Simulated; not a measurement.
# Ni: a trial structure relaxed, part 2 of 2

Aim: relax Ni from this start, trigonal selenium type (P3_121, No. 152), and see where it ends.

DFT r2SCAN, scalar-relativistic, plane waves, PAW. Earlier steps stand in the parts before.

## Step 3: Coarse relaxation

Input file input.yaml:

```yaml
crystal:
  lattice:
    - [3.2077354665, 0.0, 0.0]
    - [-1.6038677333, 2.7779804027, 0.0]
    - [0.0, 0.0, 3.6392832653]
  atoms:
    - { symbol: Ni, position: [0.2254, 0.0, 0.3333333333], spin: 0.86 }
    - { symbol: Ni, position: [0.0, 0.2254, 0.6666666667], spin: 0.86 }
    - { symbol: Ni, position: [0.7746, 0.7746, 0.0], spin: 0.86 }
basis:
  ecutwfc: 500
kpoints:
  mp_grid: { grid: [6, 6, 6] }
hamiltonian:
  xc: r2scan
scf:
  occupations: { method: gaussian, width: 0.1 }
  lower_state_search: "off"
output:
  forces: true
  stress: true
  eigenvalues: true
  populations: true
magnetization:
  spin_polarized: true
relax:
  adjacent_minimum: "off"
  f_tol: 0.04
  max_steps: 70
  cell: { stress_tol: 0.4 }
```

Output:

```text
Warning: RAYON_NUM_THREADS=4 ignored (pool sized by the plan → 4); use --threads N
Engine: dft, x86_64-unknown-linux-gnu
Pseudopotentials: kind: paw
Pseudopotential: Ni, paw, valence charge 18, recommended cutoff 500 eV (meta_gga), Ni.paw
Functional definition: r2SCAN
  parameter k0 = 0.174
  parameter k1 = 0.065
  parameter a1 = 4.9479
  exchange = r2scan_x(k0 = k0, k1 = k1, a1 = a1)
  correlation = r2scan_c
Crystal: 3 atoms, lattice volume = 32.430 Å³
Basis set: ecut = 500 eV, 823 PW (Γ), exchange–correlation on 96×96×108 points (64 copies of the dense FFT grid, shifted against one another)
Bands: 34, of which v1, the nominal top of the filled ones, is band 27 counted from 1 (26 counted from 0)
Symmetry: 6 space group operations
Space group: P3121 (ITA 152), of the structure as read, at distance tolerance 3.2e-5 Å
Magnetic group: BNS 152.33 (UNI 1263), of the structure as read, at distance tolerance 3.2e-5 Å
k-points: 34 of 216 (time reversal used)
Non-local potential: Ni, projectors of the file, l = 0: 3, l = 1: 2, l = 2: 3, l = 3: 1
PAW form: soft (Blöchl's): semilocal exchange-correlation on the pseudo side does not see the compensation charge
PAW frozen core: Ni, regenerated for the run's functional (the file was generated under x = pbe(κ = 0.804, μ = 0.2195149727645171), c = pbe(β = 0.06672455060314922))
PAW one-centre angular grid: Ni, 590 points (default); XC on 160 Gauss nodes
Initial density: superposition of atomic densities (chi_scale 0.1, normalization cell)
Starting moments: Σ|m| = 2.58 μB on 3 of 3 sites
Initial wavefunctions: pseudopotential atomic-orbital guess
Functional: x = r2scan, c = r2scan; τ floored in thin density (d = 2e-4 eV/Å³)
SCF iter   1: F=-17525.319762 eV  HF=-17527.883438 eV  |F-HF|=2.56e0  |Δ(HF+E_count)|=         —  Δρ=7.48e-2 (↑6.96e-2 ↓7.48e-2)  dr2=4.32e0  dr2_τ=7.13e-2  dr2_m=9.45e-2  M=2.099 μB ∫|m|=2.162 μB  β_m=0.30  ethr=3.10e-3  ⟨swp⟩=4.9  Hψ=10053  notcnv=0
preconditioner: auto → Kerker (q_TF=auto, 2.970 Å⁻¹)  [metal: Δε(μ)=0.015 eV  Ē_g=10.811 eV  σ=0.100 eV  W_gap=0.08  n_scr=20 (ndim 8)  ℏωp=35.7 eV  f_vac=0.000  D(μ)=3.87/eV (n_scr^D=58)]
spin=Collinear: Kerker preconditioning applied to the charge; magnetization (m = ρ↑ − ρ↓) channel mixes plain (no charge-response kernel on spin).
SCF iter   2: F=-17527.266773 eV  HF=-17527.637323 eV  |F-HF|=3.71e-1  |Δ(HF+E_count)|=   2.46e-1  Δρ=3.65e-2 (↑3.10e-2 ↓3.65e-2)  dr2=1.13e0  dr2_τ=9.10e-3  dr2_m=4.88e-2  M=2.091 μB ∫|m|=2.208 μB  β_m=0.30  ethr=3.10e-3  ⟨swp⟩=3.1  Hψ=4685  notcnv=0  defer=82  κ⁻¹=1.0e0(r=1)
SCF iter   3: F=-17527.538357 eV  HF=-17527.646356 eV  |F-HF|=1.08e-1  |Δ(HF+E_count)|=   9.03e-3  Δρ=1.92e-2 (↑1.40e-2 ↓1.92e-2)  dr2=3.04e-1  dr2_τ=2.05e-3  dr2_m=2.64e-2  M=2.092 μB ∫|m|=2.251 μB  β_m=1.00  ethr=2.10e-3  ⟨swp⟩=2.5  Hψ=3010  notcnv=0  defer=82  κ⁻¹=9.9e-3(r=2)
SCF iter   4: F=-17527.605894 eV  HF=-17527.543438 eV  |F-HF|=6.25e-2  |Δ(HF+E_count)|=   1.03e-1  Δρ=1.25e-2 (↑7.61e-3 ↓1.25e-2)  dr2=2.47e-2  dr2_τ=8.92e-4  dr2_m=6.45e-3  M=2.086 μB ∫|m|=2.352 μB  β_m=1.00  ethr=5.63e-4  ⟨swp⟩=2.9  Hψ=4724  notcnv=0  defer=82  κ⁻¹=3.9e-4(r=3)
SCF iter   5: F=-17527.622473 eV  HF=-17527.590094 eV  |F-HF|=3.24e-2  |Δ(HF+E_count)|=   4.67e-2  Δρ=7.85e-3 (↑4.10e-3 ↓7.85e-3)  dr2=1.75e-2  dr2_τ=8.18e-5  dr2_m=2.17e-3  M=2.107 μB ∫|m|=2.405 μB  β_m=1.00  ethr=4.57e-5  ⟨swp⟩=2.0  Hψ=5055  notcnv=0  defer=81  κ⁻¹=2.9e-4(r=4)
SCF iter   6: F=-17527.627957 eV  HF=-17527.607011 eV  |F-HF|=2.09e-2  |Δ(HF+E_count)|=   1.69e-2  Δρ=5.51e-3 (↑2.21e-3 ↓5.51e-3)  dr2=9.16e-3  dr2_τ=1.07e-4  dr2_m=1.04e-3  M=2.130 μB ∫|m|=2.440 μB  β_m=1.00  ethr=3.24e-5  ⟨swp⟩=2.1  Hψ=4027  notcnv=0  defer=83  κ⁻¹=3.9e-5(r=5)
SCF iter   7: F=-17527.630592 eV  HF=-17527.613361 eV  |F-HF|=1.72e-2  |Δ(HF+E_count)|=   6.35e-3  Δρ=2.02e-3 (↑1.45e-3 ↓2.02e-3)  dr2=4.40e-4  dr2_τ=9.04e-6  dr2_m=7.11e-4  M=2.151 μB ∫|m|=2.469 μB  β_m=1.20  ethr=1.70e-5  ⟨swp⟩=2.1  Hψ=2953  notcnv=0  defer=83
Mixer restart at iter 7: flushing history
spin-set hold released at iteration 7 (site moments contracting): the magnetisation degrees of freedom join the quasi-Newton model from the next iteration; the mixer history was flushed
SCF iter   8: F=-17527.631464 eV  HF=-17527.617659 eV  |F-HF|=1.38e-2  |Δ(HF+E_count)|=   4.30e-3  Δρ=1.41e-3 (↑9.17e-4 ↓1.41e-3)  dr2=3.43e-4  dr2_τ=3.74e-6  dr2_m=2.52e-4  M=2.167 μB ∫|m|=2.492 μB  β_m=1.20  ethr=8.15e-7  ⟨swp⟩=2.3  Hψ=4277  notcnv=0  defer=83  κ⁻¹=1.0e0(r=1)
SCF iter   9: F=-17527.633001 eV  HF=-17527.627803 eV  |F-HF|=5.20e-3  |Δ(HF+E_count)|=   1.01e-2  Δρ=9.01e-4 (↑8.11e-4 ↓9.01e-4)  dr2=1.25e-4  dr2_τ=2.00e-6  dr2_m=1.33e-4  M=2.201 μB ∫|m|=2.539 μB  β_m=1.20  ethr=6.36e-7  ⟨swp⟩=2.0  Hψ=4345  notcnv=0  defer=83  κ⁻¹=3.8e-1(r=2)
SCF iter  10: F=-17527.633860 eV  HF=-17527.632713 eV  |F-HF|=1.15e-3  |Δ(HF+E_count)|=   4.91e-3  Δρ=5.84e-4 (↑5.84e-4 ↓5.33e-4)  dr2=6.17e-5  dr2_τ=8.73e-7  dr2_m=3.12e-5  M=2.233 μB ∫|m|=2.582 μB  β_m=1.20  ethr=2.32e-7  ⟨swp⟩=2.9  Hψ=4495  notcnv=0  defer=83  κ⁻¹=1.3e-2(r=3)
SCF iter  11: F=-17527.634221 eV  HF=-17527.634112 eV  |F-HF|=1.09e-4  |Δ(HF+E_count)|=   1.40e-3  Δρ=3.54e-4 (↑3.54e-4 ↓3.23e-4)  dr2=1.71e-5  dr2_τ=2.07e-7  dr2_m=1.42e-5  M=2.260 μB ∫|m|=2.619 μB  β_m=1.20  ethr=1.14e-7  ⟨swp⟩=2.2  Hψ=4153  notcnv=0  defer=83  κ⁻¹=3.7e-3(r=4)
SCF iter  12: F=-17527.634271 eV  HF=-17527.634217 eV  |F-HF|=5.40e-5  |Δ(HF+E_count)|=   1.05e-4  Δρ=1.78e-4 (↑1.46e-4 ↓1.78e-4)  dr2=7.24e-6  dr2_τ=7.23e-8  dr2_m=1.90e-7  M=2.269 μB ∫|m|=2.632 μB  β_m=1.20  ethr=3.16e-8  ⟨swp⟩=2.0  Hψ=4080  notcnv=0  defer=83  κ⁻¹=3.3e-3(r=5)
SCF iter  13: F=-17527.634280 eV  HF=-17527.634270 eV  |F-HF|=9.49e-6  |Δ(HF+E_count)|=   5.33e-5  Δρ=1.32e-4 (↑8.88e-5 ↓1.32e-4)  dr2=6.90e-6  dr2_τ=1.76e-8  dr2_m=3.48e-7  M=2.271 μB ∫|m|=2.635 μB  β_m=1.20  ethr=1.34e-8  ⟨swp⟩=2.0  Hψ=4073  notcnv=0  defer=83  κ⁻¹=1.8e-3(r=6)
SCF iter  14: F=-17527.634284 eV  HF=-17527.634283 eV  |F-HF|=1.05e-6  |Δ(HF+E_count)|=   1.22e-5  Δρ=6.60e-5 (↑6.60e-5 ↓5.11e-5)  dr2=2.08e-6  dr2_τ=1.12e-8  dr2_m=1.91e-7  M=2.273 μB ∫|m|=2.638 μB  β_m=1.20  ethr=1.28e-8  ⟨swp⟩=2.0  Hψ=3926  notcnv=0  defer=83  κ⁻¹=9.2e-4(r=7)
SCF iter  15: F=-17527.634283 eV  HF=-17527.634279 eV  |F-HF|=4.54e-6  |Δ(HF+E_count)|=   4.04e-6  Δρ=7.16e-5 (↑7.16e-5 ↓6.40e-5)  dr2=4.51e-7  dr2_τ=5.50e-9  dr2_m=9.70e-7  M=2.271 μB ∫|m|=2.635 μB  β_m=1.20  ethr=3.86e-9  ⟨swp⟩=2.0  Hψ=4066  notcnv=0  defer=83  κ⁻¹=7.9e-4(r=8)
SCF iter  16: F=-17527.634284 eV  HF=-17527.634280 eV  |F-HF|=3.73e-6  |Δ(HF+E_count)|=   1.85e-6  Δρ=3.84e-5 (↑3.84e-5 ↓3.12e-5)  dr2=1.69e-7  dr2_τ=1.45e-9  dr2_m=2.59e-7  M=2.272 μB ∫|m|=2.637 μB  β_m=1.20  ethr=8.35e-10  ⟨swp⟩=2.0  Hψ=3962  notcnv=0  defer=83  κ⁻¹=1.5e-4(r=8)
SCF iter  17: F=-17527.634285 eV  HF=-17527.634282 eV  |F-HF|=2.31e-6  |Δ(HF+E_count)|=   1.92e-6  Δρ=1.62e-5 (↑1.62e-5 ↓1.26e-5)  dr2=9.14e-8  dr2_τ=4.08e-10  dr2_m=3.78e-9  M=2.273 μB ∫|m|=2.637 μB  β_m=1.20  ethr=1.85e-10  ⟨swp⟩=11.0  Hψ=12596  notcnv=0  κ⁻¹=5.2e-5(r=8)
SCF iter  18: F=-17527.634285 eV  HF=-17527.634284 eV  |F-HF|=6.51e-7  |Δ(HF+E_count)|=   1.82e-6  Δρ=8.52e-6 (↑8.52e-6 ↓3.19e-6)  dr2=1.46e-8  dr2_τ=1.07e-10  dr2_m=4.71e-9  M=2.273 μB ∫|m|=2.638 μB  β_m=1.20  ethr=1.69e-10  ⟨swp⟩=5.6  Hψ=10116  notcnv=0  κ⁻¹=7.4e-5(r=8)
SCF iter  19: F=-17527.634285 eV  HF=-17527.634285 eV  |F-HF|=1.63e-7  |Δ(HF+E_count)|=   5.48e-7  Δρ=4.35e-6 (↑4.35e-6 ↓3.55e-6)  dr2=2.13e-9  dr2_τ=2.60e-11  dr2_m=3.93e-9  M=2.273 μB ∫|m|=2.638 μB  ethr=2.69e-11  ⟨swp⟩=5.7  Hψ=9216  notcnv=0
SCF 1 converged in 19 iterations: F = -17527.634285 eV  dr2 = 2.13e-9
relax step   1: F+E_penalty+E_count = -17527.63428485 eV  Δ(F+E_penalty+E_count) = +0.000e0 eV  max|allowed force component| = 1.463e1 eV/Å  Δτ_max = 0.0000 Å  P = +96.477 GPa  Ω = 32.430 Å³  (19 SCF iters, dr2 threshold 1.00e-7 eV, accepted)
[... from here on, the SCF cycles and remarks between the steps are left out ...]
relax step   2: F+E_penalty+E_count = -17531.78796564 eV  Δ(F+E_penalty+E_count) = -4.154e0 eV  max|allowed force component| = 5.851e0 eV/Å  Δτ_max = 0.1002 Å  P = +32.628 GPa  Ω = 35.006 Å³  energy of the carried Pulay correction = -5.397e-3 eV  (15 SCF iters, dr2 threshold 3.00e-7 eV, accepted)
relax step   3: F+E_penalty+E_count = -17533.03668486 eV  Δ(F+E_penalty+E_count) = -1.249e0 eV  max|allowed force component| = 2.614e0 eV/Å  Δτ_max = 0.0905 Å  P = +9.177 GPa  Ω = 36.411 Å³  energy of the carried Pulay correction = -8.172e-3 eV  (16 SCF iters, dr2 threshold 3.00e-7 eV, accepted)
relax step   4: F+E_penalty+E_count = -17533.58251766 eV  Δ(F+E_penalty+E_count) = -5.458e-1 eV  max|allowed force component| = 8.992e-1 eV/Å  Δτ_max = 0.0867 Å  P = -1.995 GPa  Ω = 36.987 Å³  energy of the carried Pulay correction = -9.277e-3 eV  (16 SCF iters, dr2 threshold 3.00e-7 eV, accepted)
relax step   5: F+E_penalty+E_count = -17533.85461500 eV  Δ(F+E_penalty+E_count) = -2.721e-1 eV  max|allowed force component| = 1.507e-1 eV/Å  Δτ_max = 0.0572 Å  P = -4.337 GPa  Ω = 36.749 Å³  energy of the carried Pulay correction = -8.821e-3 eV  (14 SCF iters, dr2 threshold 3.00e-7 eV, accepted)
relax step   6: F+E_penalty+E_count = -17534.07263730 eV  Δ(F+E_penalty+E_count) = -2.180e-1 eV  max|allowed force component| = 2.834e-1 eV/Å  Δτ_max = 0.0361 Å  P = -5.742 GPa  Ω = 36.341 Å³  energy of the carried Pulay correction = -8.037e-3 eV  (14 SCF iters, dr2 threshold 3.00e-7 eV, accepted)
relax step   7: F+E_penalty+E_count = -17534.32386109 eV  Δ(F+E_penalty+E_count) = -2.512e-1 eV  max|allowed force component| = 3.508e-1 eV/Å  Δτ_max = 0.0178 Å  P = -5.930 GPa  Ω = 35.543 Å³  energy of the carried Pulay correction = -6.472e-3 eV  (24 SCF iters, dr2 threshold 3.00e-7 eV, accepted)
relax step   8: F+E_penalty+E_count = -17534.66616801 eV  Δ(F+E_penalty+E_count) = -3.423e-1 eV  max|allowed force component| = 5.592e-1 eV/Å  Δτ_max = 0.0156 Å  P = -6.136 GPa  Ω = 34.610 Å³  energy of the carried Pulay correction = -4.595e-3 eV  (20 SCF iters, dr2 threshold 3.00e-7 eV, accepted)
relax step   9: F+E_penalty+E_count = -17535.04464498 eV  Δ(F+E_penalty+E_count) = -3.785e-1 eV  max|allowed force component| = 7.565e-1 eV/Å  Δτ_max = 0.0113 Å  P = -4.992 GPa  Ω = 33.543 Å³  energy of the carried Pulay correction = -2.384e-3 eV  (13 SCF iters, dr2 threshold 3.00e-7 eV, accepted)
relax step  10: F+E_penalty+E_count = -17535.35687326 eV  Δ(F+E_penalty+E_count) = -3.122e-1 eV  max|allowed force component| = 7.264e-1 eV/Å  Δτ_max = 0.0117 Å  P = -0.993 GPa  Ω = 32.151 Å³  energy of the carried Pulay correction = +6.095e-4 eV  (14 SCF iters, dr2 threshold 3.00e-7 eV, accepted)
relax step  11: F+E_penalty+E_count = -17535.37100100 eV  Δ(F+E_penalty+E_count) = -1.413e-2 eV  max|allowed force component| = 7.972e-1 eV/Å  Δτ_max = 0.0971 Å  P = +10.554 GPa  Ω = 30.467 Å³  energy of the carried Pulay correction = +4.409e-3 eV  (13 SCF iters, dr2 threshold 3.00e-7 eV, accepted)
relax step  12: F+E_penalty+E_count = -17535.47418991 eV  Δ(F+E_penalty+E_count) = -1.032e-1 eV  max|allowed force component| = 2.605e-2 eV/Å  Δτ_max = 0.0413 Å  P = -0.680 GPa  Ω = 31.754 Å³  energy of the carried Pulay correction = +1.487e-3 eV  (12 SCF iters, dr2 threshold 3.00e-7 eV, accepted)
relax step  13: F+E_penalty+E_count = -17535.47470180 eV  Δ(F+E_penalty+E_count) = -5.119e-4 eV  max|allowed force component| = 4.425e-4 eV/Å  Δτ_max = 0.0017 Å  P = +0.071 GPa  Ω = 31.651 Å³  energy of the carried Pulay correction = +1.718e-3 eV  (9 SCF iters, dr2 threshold 3.00e-7 eV, accepted)
relax step  14: F+E_penalty+E_count = -17535.50087375 eV  Δ(F+E_penalty+E_count) = -2.617e-2 eV  max|allowed force component| = 4.257e-4 eV/Å  Δτ_max = 0.0000 Å  P = +1.001 GPa  Ω = 31.651 Å³  stress off target by 1.65e0 GPa  SCF on the basis re-selected at this cell (its energy is not comparable with the rows above)  (9 SCF iters)
relax step  15: F+E_penalty+E_count = -17535.50194039 eV  Δ(F+E_penalty+E_count) = -1.067e-3 eV  max|allowed force component| = 4.999e-4 eV/Å  Δτ_max = 0.0000 Å  P = +0.119 GPa  Ω = 31.781 Å³  energy of the carried Pulay correction = -1.589e-4 eV  (9 SCF iters, dr2 threshold 3.00e-7 eV, accepted)
relax step  16: F+E_penalty+E_count = -17535.50209905 eV  Δ(F+E_penalty+E_count) = -1.587e-4 eV  max|allowed force component| = 4.991e-4 eV/Å  Δτ_max = 0.0000 Å  P = +0.126 GPa  Ω = 31.781 Å³  stress off target by 1.88e-1 GPa  SCF on the basis re-selected at this cell (its energy is not comparable with the rows above)  (8 SCF iters)
basis re-selected at this cell: Δ(F+E_penalty+E_count) = -1.587e-4 eV, ΔP = +0.007 GPa vs the last step (what re-selecting the basis moved, of the pressure what is left beyond the Pulay correction that the steps carried, after the strain that the cell walked since its last selection, with what the two solves' SCF thresholds leave and, on support functions, any second-order correction that the steps lacked; it is no measure of the basis error at this ecutwfc). This SCF's stress stands 1.88e-1 GPa from its target on what of the cell is left free (relax.cell.stress_tol is 4.00e-1 GPa) and its largest allowed force component is 4.99e-4 eV/Å (relax.f_tol is 4.00e-2 eV/Å): within both
SCF converged after 8 iterations
Stability not checked: this state was not tested for a lower state beside it, because the mixer in use, unlike msr1, does not test its closes by its own steps (another_mixer; see scf.mixing.algorithm and scf.lower_state_search)
Magnetization: 1.9288 μB (27.9644 up, 26.0356 down)
Absolute magnetization: 2.3402 μB (∫|ρ↑−ρ↓|, with the PAW one-centre terms)
Spin contamination: 0.0615 ħ² per cell (⟨S²⟩ above its minimum at these occupations)
Per-site moments (μB) at R_I (Å): [(0.7027090430726385, 0.988239507426336), (0.7027090430726396, 0.9882395074263362), (0.7027090430726386, 0.988239507426336)]
Free energy (F): -17535.502099 eV
Harris-Foulkes:  -17535.502099 eV  (|F-HF|=3.71e-10)
Internal energy: -17535.485937 eV  (E = F + TS)
E sigma→0 (E₀):  -17535.494018 eV
Entropy (-TS):   -0.016162 eV (-5.387 meV/atom)
Fermi energy:    18.488932 eV
--- Per-component energies (eV) ---
  E_band       = -896.345656
  E_kinetic    = 847.686719
  E_local      = -10205.414807  (includes V_loc(G=0)·N_el)
  E_nonlocal   = 1924.726507
  E_hartree    = 4273.937762
  E_xc         = -236.271496
  E_vxc        = -350.720677  (∫ρ·V_xc dr)
  E_paw        = -4935.325375  (= ΣΔE_a)
  E_vpaw       = -1686.475150  (= ΣTr[D̂ρ^β])
  E_aug_tail   = 0.000727  (compensation charges beyond the density's cutoff)
  E_vtau       = 25.974943  (kinetic-family band-sum trace: ∫τ·v_τ [+ j·A + Jᵃ·Aᵃ] dr)
  E_ewald      = -9203.925768
  E_core_change = -0.900206  (= ΣΔE_core)
  E_smearing   = -0.016162  (= −TS)
  E_closure    = -0.000000  (closes the sum)
  Σ components = -17535.502099   (vs F -17535.502099, Δ=0.00e0)
--- Forces (eV/Å), atoms counted from 1 ---
  atom   1  Ni     0.00049908     0.00000000     0.00000000
  atom   2  Ni    -0.00024954     0.00043221    -0.00000000
  atom   3  Ni    -0.00024954    -0.00043221     0.00000000
  max |Σ_I F_I| component: 3.39e-21 eV/Å
--- Stress (GPa, compression-positive) ---
        0.188463      -0.000000       0.000000
        0.000000       0.188463       0.000000
        0.000000      -0.000000       0.000186
  P = ⅓ Tr σ = 0.1257 GPa (1.257 kbar)
--- Band table (eV; the first three rows and the last of 68) ---
  k-point 0 ↑: bands = ["-88.8885", "-88.8411", "-88.8411", "-47.8358", "-47.8358", "-47.8358", "-47.8357", "-47.6653", "-47.6653", "-47.6614", "-47.6614", "-47.6331", "8.9957", "14.4938", "14.4938", "15.1337", "15.1337", "15.1337", "15.1337", "15.7256", "15.7256", "15.7561", "17.3357", "17.3357", "17.3793", "17.3793", "17.3793", "17.3794", "25.0146", "25.0149", "25.0149", "25.0152", "27.7325", "27.7325"]
[... 3 lines left out ...]
--- Relaxed structure (14 steps of the walk, 14 accepted, 2 SCFs on fresh bases) ---
  F+E_penalty+E_count = -17535.50209905 eV   max|allowed force component| = 4.991e-4 eV/Å   (the final SCF, on the basis selected at the relaxed cell)
  cell:  # Å, volume = 31.7809 Å³
    - [3.911848752192787, 3.5204058083529715e-11, -2.499032072095506e-17]
    - [-1.9559243761268814, 3.387760395143809, -7.703719777548943e-33]
    - [-2.835235540526916e-17, -1.636924002573229e-17, 2.3981201529726475]
  atoms:
    - { symbol: Ni, position: [0.3333229140632678, 1.0615662602931161e-17, 0.33333333333333326] }
    - { symbol: Ni, position: [-7.682422477428578e-17, 0.33332291406326764, 0.6666666666666665] }
    - { symbol: Ni, position: [0.6666770859367324, 0.6666770859367324, -6.097417759460208e-18] }
--- Löwdin populations: 3 sites ---
  site symbol       q [e]    m [muB]
     0     Ni     17.7789     0.6888
     1     Ni     17.7789     0.6888
     2     Ni     17.7789     0.6888
  spilling = 0.012284 (of n_electrons = 54.000000)
```

Wall time 3.8 min (4 threads of an x86-64 CPU, shared host); peak memory 0.46 GiB.

The steps of the relaxation:

| step | energy from step 1 (eV/cell) | largest force component (eV/Å) | pressure (GPa) | volume (Å³) |
| --- | --- | --- | --- | --- |
| 1 | 0.0000 | 14.6340 | 96.48 | 32.43 |
| 2 | -4.1537 | 5.8512 | 32.63 | 35.01 |
| 3 | -5.4024 | 2.6139 | 9.18 | 36.41 |
| 4 | -5.9482 | 0.8992 | -1.99 | 36.99 |
| 5 | -6.2203 | 0.1507 | -4.34 | 36.75 |
| 6 | -6.4384 | 0.2834 | -5.74 | 36.34 |
| 7 | -6.6896 | 0.3508 | -5.93 | 35.54 |
| 8 | -7.0319 | 0.5592 | -6.14 | 34.61 |
| 9 | -7.4104 | 0.7565 | -4.99 | 33.54 |
| 10 | -7.7226 | 0.7264 | -0.99 | 32.15 |
| 11 | -7.7367 | 0.7972 | 10.55 | 30.47 |
| 12 | -7.8399 | 0.0260 | -0.68 | 31.75 |
| 13 | -7.8404 | 0.0004 | 0.07 | 31.65 |
| 14 | -7.8666 | 0.0004 | 1.00 | 31.65 |
| 15 | -7.8677 | 0.0005 | 0.12 | 31.78 |
| 16 | -7.8678 | 0.0005 | 0.13 | 31.78 |

Step 1 is the start. Steps 14, 16 each repeat the geometry before them on a plane-wave basis chosen anew, so the energy can jump there without any move.

|  | before | after | change |
| --- | --- | --- | --- |
| a (Å) | 3.208 | 3.912 | +22.0 % |
| b (Å) | 3.208 | 3.912 | +22.0 % |
| c (Å) | 3.639 | 2.398 | -34.1 % |
| volume (Å³/atom) | 10.81 | 10.59 | -2.0 % |
| shortest distance (Å) | 1.744 | 2.396 | +37.4 % |
| space group (0.01 Å) | P3_121 | Im-3m | changed |

Site by site:

```tsv
atom	moment in the atom's sphere (μB)	Löwdin electrons
Ni1	0.70	17.78
Ni2	0.70	17.78
Ni3	0.70	17.78
```

The Löwdin counts miss 0.66 of the 54 electrons, which the atomic orbitals do not span, so they are no charges.

## Step 4: The relaxation

Input file input.yaml:

```yaml
crystal:
  lattice:
    - [-1.3835502144, 1.3835502144, 1.3835502144]
    - [1.3835502144, -1.3835502144, 1.3835502144]
    - [1.3835502144, 1.3835502144, -1.3835502144]
  atoms:
    - { symbol: Ni, position: [0.0, 0.0, 0.0], spin: 0.77 }
basis:
  ecutwfc: 500
kpoints:
  mp_grid: { grid: [28, 28, 28] }
hamiltonian:
  xc: r2scan
scf:
  occupations: { method: gaussian, width: 0.1 }
output:
  forces: true
  stress: true
  eigenvalues: true
  populations: true
magnetization:
  spin_polarized: true
relax:
  adjacent_minimum: "off"
  f_tol: 0.01
  max_steps: 80
  cell: { stress_tol: 0.05 }
```

Output, cut to the lines that bear on the results:

```text
Warning: RAYON_NUM_THREADS=4 ignored (pool sized by the plan → 4); use --threads N
[...]
Pseudopotentials: kind: paw
Pseudopotential: Ni, paw, valence charge 18, recommended cutoff 500 eV (meta_gga), Ni.paw
Functional definition: r2SCAN
[...]
Crystal: 1 atoms, lattice volume = 10.594 Å³
Basis set: ecut = 500 eV, 249 PW (Γ), exchange–correlation on 72×72×72 points (64 copies of the dense FFT grid, shifted against one another)
[...]
  cell:  # Å, volume = 10.5740 Å³
    - [-1.3826963453997254, 1.3826963453997254, 1.3826963453997254]
    - [1.3826963453997254, -1.3826963453997254, 1.3826963453997254]
    - [1.3826963453997254, 1.3826963453997254, -1.3826963453997254]
  atoms:
    - { symbol: Ni, position: [0.0, 0.0, 0.0] }
--- Löwdin populations: 1 site ---
  site symbol       q [e]    m [muB]
     0     Ni     17.7804     0.6618
  spilling = 0.012201 (of n_electrons = 18.000000)
```

It took 70 s on 4 threads of an x86-64 CPU, shared host; peak memory 0.57 GiB.

Step by step:

```csv
step,energy from step 1 (eV/cell),largest force component (eV/Å),pressure (GPa),volume (Å³)
1,0.0000,0.0000,-0.39,10.59
2,0.0000,0.0000,-0.20,10.58
3,0.0000,0.0000,0.00,10.57
4,0.0000,0.0000,0.00,10.57
```

Step 1 is the start. Step 4 repeats the geometry before it on a plane-wave basis chosen anew for that cell, so its energy need not be comparable with the rows above.

Lengths and angles in the start's conventional setting:

|  | before | after | change |
| --- | --- | --- | --- |
| a (Å) | 2.767 | 2.765 | -0.1 % |
| b (Å) | 2.767 | 2.765 | -0.1 % |
| c (Å) | 2.767 | 2.765 | -0.1 % |
| volume (Å³/atom) | 10.59 | 10.57 | -0.2 % |
| shortest distance (Å) | 2.396 | 2.395 | -0.1 % |
| space group (0.01 Å) | Im-3m | Im-3m | same |

Forces and stress were held to the start's 48 operations: a distortion of lower symmetry was not tested.

Site by site:

```tsv
atom	moment in the atom's sphere (μB)	Löwdin electrons
Ni1	0.68	17.78
```

The Löwdin counts miss 0.22 of the 18 electrons, which the atomic orbitals do not span, so they are no charges.

## Step 5: Results

This closing draws on all 2 parts. Changes of volume or cell count from the first structure of part 1.

```
           quantity                                                                      value
cell (conventional)  a = 2.765 Å, b = 2.765 Å, c = 2.765 Å, α = 90.00°, β = 90.00°, γ = 90.00°
        space group                                                            Im-3m (No. 229)
             volume                                                              10.57 Å³/atom
    gap on the mesh                                                               none (metal)
     largest moment                                                                    0.68 μB
```

In words: The structure ended in another space group than at the start: P3_121 to Im-3m. The magnetic state reached may not be the lowest one. 
